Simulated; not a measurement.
A first try at a short molecular-dynamics run of BClH₂OSi, SMILES ClB1O[SiH2]1, using the DFT code, driven from Python.

`bclh2osi.py`
```python
"""A short Born-Oppenheimer trajectory of BClH2OSi."""

import logging
import sys

import dft as az
import numpy as np

logging.basicConfig(stream=sys.stdout, format="[%(levelname)s] %(message)s")
log = logging.getLogger("calc")
log.setLevel(logging.INFO)

GEOMETRY = """
Cl    0.25920   -2.81000    0.34160
B    -0.39940   -1.02800    0.30810
O    -1.19350    0.02140   -0.39700
Si    0.33500    0.83740   -0.03470
H     1.00070    1.07970   -1.29380
H     0.04000    1.83540    1.02950
"""

system = az.Crystal.molecule()
for line in GEOMETRY.strip().splitlines():
    symbol, *xyz = line.split()
    system = system.atom(symbol, [float(v) for v in xyz])

job = (
    system
    .basis(gaussian="def2-SVP")  # atom-centred Gaussian functions
    .functional("PBE0", dispersion="d3bj")
    .md("nvt_nose_hoover", timestep=0.25, steps=40, temperature=500, initial_velocities="maxwell_boltzmann", seed=52, thermostat_time=50)
)
frames = []
job.session().plan().execute(on_event=lambda e: frames.append(e["data"]) if e["event"] == "md_step" else None)
log.info("t (fs)   E_pot (eV)      E_kin (eV)   T (K)   d(0-1) (A)")
for f in frames[::2]:
    xyz = np.array(f["positions_ang"])
    log.info(f"{f['time_fs']:6.2f} {f['lagrangian_ev']:14.5f} {f['e_kin_ev']:10.5f} {f['temperature_k']:8.1f} {np.linalg.norm(xyz[0] - xyz[1]):9.4f}")
kept = np.array([f["conserved_ev"] for f in frames])
log.info(f"conserved energy moves by at most {1000 * np.ptp(kept):.3f} meV")
```

```console
$ python bclh2osi.py
Traceback (most recent call last):
  File "bclh2osi.py", line 29, in <module>
    .basis(gaussian="def2-SVP")  # atom-centred Gaussian functions
     ^^^^^
AttributeError: 'Crystal' object has no attribute 'basis'
$ echo $?
1
```

What is wrong, and how is it mended?

The fault: settings are called on the crystal, without .calculation(). The change:

```diff
--- before
+++ after
@@ -27,3 +27,3 @@
 job = (
-    system
+    system.calculation()
     .basis(gaussian="def2-SVP")  # atom-centred Gaussian functions
```

The mended script runs so:

```console
$ python bclh2osi.py
[INFO] t (fs)   E_pot (eV)      E_kin (eV)   T (K)   d(0-1) (A)
[INFO]   0.00   -23137.11795    0.25852    500.0    1.9001
[INFO]   0.50   -23137.12211    0.26270    508.1    1.9022
[INFO]   1.00   -23137.13475    0.27533    532.5    1.9045
[INFO]   1.50   -23137.15580    0.29636    573.2    1.9071
[INFO]   2.00   -23137.18468    0.32522    629.0    1.9100
[INFO]   2.50   -23137.22038    0.36085    697.9    1.9132
[INFO]   3.00   -23137.26155    0.40193    777.4    1.9165
[INFO]   3.50   -23137.30674    0.44697    864.5    1.9199
[INFO]   4.00   -23137.35452    0.49452    956.5    1.9235
[INFO]   4.50   -23137.40355    0.54322   1050.6    1.9271
[INFO]   5.00   -23137.45265    0.59182   1144.6    1.9308
[INFO]   5.50   -23137.50069    0.63916   1236.2    1.9343
[INFO]   6.00   -23137.54663    0.68416   1323.2    1.9378
[INFO]   6.50   -23137.58946    0.72575   1403.7    1.9410
[INFO]   7.00   -23137.62823    0.76296   1475.6    1.9439
[INFO]   7.50   -23137.66218    0.79495   1537.5    1.9465
[INFO]   8.00   -23137.69074    0.82117   1588.2    1.9486
[INFO]   8.50   -23137.71376    0.84140   1627.3    1.9501
[INFO]   9.00   -23137.73148    0.85591   1655.4    1.9510
[INFO]   9.50   -23137.74460    0.86537   1673.7    1.9510
[INFO]  10.00   -23137.75414    0.87081   1684.2    1.9503
[INFO] conserved energy moves by at most 0.241 meV
```

Total energies depend on the basis set; only differences at equal settings carry meaning. The trajectory is only some femtoseconds long, so its temperature is not equilibrated; where the script doesn't relax first, it starts from a rough generated geometry. The temperature counts the internal degrees of freedom alone. Wall time of the script: 58 s on 1 thread of Intel(R) Xeon(R) 6975P-C (Granite Rapids) (shared host), peak memory 0.22 GiB.

(Lines on the test bed's own set-up are left out of the output.)
